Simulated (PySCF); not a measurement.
# C₇H₁₀: reorganisation energies

Wanted: reorganisation energies for C₇H₁₀ (`C=C/C=C/C=C/C`).

Programs: PySCF 2.14.0, with routines of our own; each step states its level. All values are computed. Atoms count from 0.

## 1. The system as given

17 atoms, charge 0, multiplicity 1; geometry from: GFN2-xTB.

## 2. Optimising the geometry at LC-wPBE/def2-SV(P)

Job settings and geometry (Å):

```
{"job": {"xc": "LC-wPBE", "basis": "def2-SV(P)", "grid": 1, "kind": "geom"}, "charge": 0, "multiplicity": 1}
C      3.866514     0.436588     0.310303
C      2.741447    -0.222052     0.038010
C      1.425092     0.298234     0.292027
C      0.289929    -0.367540     0.018822
C     -1.025410     0.150685     0.274348
C     -2.153278    -0.509139     0.000222
C     -3.523438     0.012878     0.256470
H      4.836744     0.016723     0.108529
H      3.852274     1.422355     0.745839
H      2.788521    -1.211502    -0.399614
H      1.372130     1.287407     0.729132
H      0.343007    -1.356406    -0.420075
H     -1.076914     1.138507     0.715747
H     -2.102888    -1.496861    -0.440695
H     -3.488855     1.007987     0.692946
H     -4.060492    -0.650958     0.934635
H     -4.091382     0.055122    -0.673278
```

On the command line:

```sh
OMP_NUM_THREADS=1 python excited_run.py task.json out
```

One launch serves the whole session: the jobs run in the order shown.

What it wrote:

```text
step   0  E = -272.29652637  max force = 0.014177
step   1  E = -272.29901129  max force = 0.003586
step   2  E = -272.29903651  max force = 0.001458
step   3  E = -272.29903437  max force = 0.001621
step   4  E = -272.29905448  max force = 0.000230
step   5  E = -272.29905504  max force = 0.000328
optimisation converged
```

Run time: 63 s. Hardware: 1 thread of Arm Neoverse V1, shared host; peak memory 0.6 GiB.

Relaxation path:

| step | energy from step 0 (eV) | largest force component (eV/Å) |
| --- | --- | --- |
| 0 | 0.0000 | 0.7290 |
| 1 | -0.0676 | 0.1844 |
| 2 | -0.0683 | 0.0750 |
| 3 | -0.0682 | 0.0834 |
| 4 | -0.0688 | 0.0118 |
| 5 | -0.0688 | 0.0169 |

Close pairs (by a distance rule), those that changed most:

| bond | before (Å) | after (Å) | change (Å) |
| --- | --- | --- | --- |
| C3–C4 | 1.437 | 1.460 | +0.023 |
| C1–C2 | 1.438 | 1.461 | +0.023 |
| C0–H8 | 1.078 | 1.096 | +0.019 |
| C0–H7 | 1.076 | 1.095 | +0.018 |
| C5–H13 | 1.083 | 1.099 | +0.016 |
| C2–H10 | 1.083 | 1.098 | +0.015 |
| C4–H12 | 1.083 | 1.098 | +0.015 |
| C3–H11 | 1.083 | 1.098 | +0.015 |

The end geometry stands in the next job.

| at the end point | value |
| --- | --- |
| point group (found at 0.08 Å tolerance) | Cs |
| rotational constants (GHz, main isotopes) | 20.770, 0.811, 0.785 |
| dipole moment (D) | 0.73 |

## 3. Relaxation of an ion (C7H10+ (doublet)): UKS LC-wPBE/def2-SV(P)

Job settings and geometry (Å):

```
{"job": {"kind": "ionopt", "ions": [1], "xc": "LC-wPBE", "basis": "def2-SV(P)", "grid": 1}, "charge": 1, "multiplicity": 2}
C      3.745301     0.481844     0.134431
C      2.609783    -0.171714    -0.120539
C      1.274028     0.356889     0.144547
C      0.139574    -0.308279    -0.116698
C     -1.200742     0.208172     0.142348
C     -2.324852    -0.464460    -0.124918
C     -3.710398     0.035516     0.127276
H      4.722072     0.038670    -0.084230
H      3.739139     1.486638     0.573128
H      2.655346    -1.176111    -0.559880
H      1.217966     1.360929     0.584282
H      0.201849    -1.312087    -0.556712
H     -1.265008     1.211460     0.583614
H     -2.239336    -1.466710    -0.566603
H     -3.701637     1.043085     0.571576
H     -4.255735    -0.637245     0.811409
H     -4.292476     0.077945    -0.809467
```

Method: UKS LC-wPBE/def2-SV(P) geometry optimisation of the ion from the geometry of its parent, gas phase.

What it wrote:

```text
step       E/Eh        max force   <S^2>
  0    -271.99786993   0.118424   0.8334
  1    -272.01518753   0.015506   0.8682
  2    -272.01515279   0.011386   0.8671
  3    -272.01602922   0.004250   0.8629
  4    -272.01603411   0.003272   0.8657
  5    -272.01611648   0.002159   0.8647
  6    -272.01611870   0.001212   0.8642
  7    -272.01612977   0.000557   0.8643
  8    -272.01612916   0.000428   0.8644
optimisation converged
```

Run time: 2.7 min. Hardware: 1 thread of Arm Neoverse V1, shared host; peak memory 0.66 GiB.

From this job:

| quantity | value |
| --- | --- |
| geometry moved (RMSD) | 0.041 Å |
| ⟨S²⟩ | 0.864 |

Bonds of the start that changed most:

| bond | start (Å) | end (Å) |
| --- | --- | --- |
| C3–C4 | 1.460 | 1.401 |
| C2–C3 | 1.341 | 1.396 |
| C1–C2 | 1.461 | 1.409 |
| C4–C5 | 1.337 | 1.379 |
| C0–C1 | 1.335 | 1.367 |
| C5–C6 | 1.494 | 1.472 |

Mulliken spin populations:

C0 0.55; C1 -0.23; C2 0.28; C3 0.10; C4 -0.08; C5 0.45; C6 -0.04; H7 -0.03; H8 -0.03; H9 0.01; H10 -0.01; H11 -0.01; H12 0.00; H13 -0.02; H14 0.00; H15 0.03; H16 0.03

## 4. Relaxation of an ion (C7H10− (doublet)): UKS LC-wPBE/def2-SV(P)

Settings changed since step 3:

```diff
@@ -1,2 +1,2 @@
-{"job": {"kind": "ionopt", "ions": [1], "xc": "LC-wPBE", "basis": "def2-SV(P)", "grid": 1}, "charge": 1, "multiplicity": 2}
+{"job": {"kind": "ionopt", "ions": [-1], "xc": "LC-wPBE", "basis": "def2-SV(P)", "grid": 1}, "charge": -1, "multiplicity": 2}
 C      3.745301     0.481844     0.134431
```

Level: UKS LC-wPBE/def2-SV(P) geometry optimisation of the ion from the geometry of its parent, gas phase.

What it wrote:

```text
step       E/Eh        max force   <S^2>
  0    -272.26929739   0.119326   0.8112
  1    -272.29018327   0.020054   0.8364
  2    -272.29016220   0.010953   0.8324
  3    -272.29080121   0.004654   0.8331
  4    -272.29085664   0.003020   0.8333
  5    -272.29095193   0.001103   0.8331
  6    -272.29094787   0.001140   0.8331
  7    -272.29095831   0.000331   0.8331
optimisation converged
```

Run time: 2.5 min. Hardware: 1 thread of Arm Neoverse V1, shared host; peak memory 0.73 GiB.

From this job:

| quantity | value |
| --- | --- |
| geometry moved (RMSD) | 0.097 Å |
| ⟨S²⟩ | 0.833 |

Bonds of the start that changed most:

| bond | start (Å) | end (Å) |
| --- | --- | --- |
| C2–C3 | 1.341 | 1.407 |
| C1–C2 | 1.461 | 1.411 |
| C3–C4 | 1.460 | 1.411 |
| C0–C1 | 1.335 | 1.379 |
| C4–C5 | 1.337 | 1.380 |
| C6–H16 | 1.104 | 1.111 |

## 5. Reorganisation energies: UKS LC-wPBE/def2-SV(P)

Settings changed since step 4:

```diff
@@ -1,2 +1,2 @@
-{"job": {"kind": "ionopt", "ions": [-1], "xc": "LC-wPBE", "basis": "def2-SV(P)", "grid": 1}, "charge": -1, "multiplicity": 2}
+{"job": {"kind": "reorg", "ions": [1, -1], "xc": "LC-wPBE", "basis": "def2-SV(P)", "grid": 1}, "charge": 0, "multiplicity": 1}
 C      3.745301     0.481844     0.134431
```

Method: UKS LC-wPBE/def2-SV(P) four-point reorganisation energy, gas phase.

What it wrote:

```text
final grid: 60984 points
cycle   1  E = -272.2699347709  dE =  1.041e+00  |g| = 2.546e-01  |ddm| = 4.147e+00
cycle   2  E = -272.2963195590  dE = -2.638e-02  |g| = 7.966e-02  |ddm| = 5.450e-01
cycle   3  E = -272.2984458891  dE = -2.126e-03  |g| = 4.153e-02  |ddm| = 1.710e-01
cycle   4  E = -272.2989981130  dE = -5.522e-04  |g| = 1.132e-02  |ddm| = 6.340e-02
cycle   5  E = -272.2990450131  dE = -4.690e-05  |g| = 3.035e-03  |ddm| = 1.564e-02
cycle   6  E = -272.2990543515  dE = -9.338e-06  |g| = 9.098e-04  |ddm| = 8.538e-03
cycle   7  E = -272.2990549972  dE = -6.457e-07  |g| = 3.994e-04  |ddm| = 2.427e-03
cycle   8  E = -272.2990550616  dE = -6.440e-08  |g| = 1.077e-04  |ddm| = 6.891e-04
cycle   9  E = -272.2990550665  dE = -4.840e-09  |g| = 4.353e-05  |ddm| = 2.274e-04
cycle  10  E = -272.2990550438  dE =  2.266e-08  |g| = 1.083e-05  |ddm| = 6.824e-05
cycle  11  E = -272.2990550439  dE = -6.582e-11  |g| = 3.623e-06  |ddm| = 3.192e-05
converged SCF energy = -272.2990550439

hole transfer: vertical 7.9779 eV, relaxation of the ion converged
  adiabatic 7.6988 eV, lambda(ion) 0.2791, lambda(parent) 0.2896, total 0.5687 eV

electron transfer: vertical -0.5733 eV, relaxation of the ion converged
  adiabatic -0.2203 eV, lambda(ion) 0.3530, lambda(parent) 0.3546, total 0.7076 eV
```

It took 7.2 s on 1 thread of Arm Neoverse V1, shared host; peak memory 0.73 GiB.

## 6. What came out

```
                                                       quantity                                                       value
                                                    point group                                                          Cs
                           rotational constants (main isotopes)                                       20.77, 0.81, 0.78 GHz
         geometry moved (RMSD) (step 3, UKS LC-wPBE/def2-SV(P))                                                     0.041 Å
         geometry moved (RMSD) (step 4, UKS LC-wPBE/def2-SV(P))                                                     0.097 Å
    hole reorganisation energy (step 5, UKS LC-wPBE/def2-SV(P))                                                   0.5687 eV
electron reorganisation energy (step 5, UKS LC-wPBE/def2-SV(P))  0.7076 eV (the anion is unbound at the neutral's geometry)
```

In words: Relaxing lowered the energy by 0.069 eV in 5 steps; the bonded pair that moved most is C3–C4 (with another pair as far), from 1.437 to 1.460 Å. No frequency check was run at this level, so the end point may be a saddle. In step 3 the state is spin-contaminated. In step 3 (relaxation of an ion), among the bonds C3–C4 changes most, from 1.460 to 1.401 Å. The extra electron is unbound or barely bound here, so the anion's values hang on the basis. In step 4 (relaxation of an ion), among the bonds C2–C3 changes most, from 1.341 to 1.407 Å. In step 5 the cation is spin-contaminated.
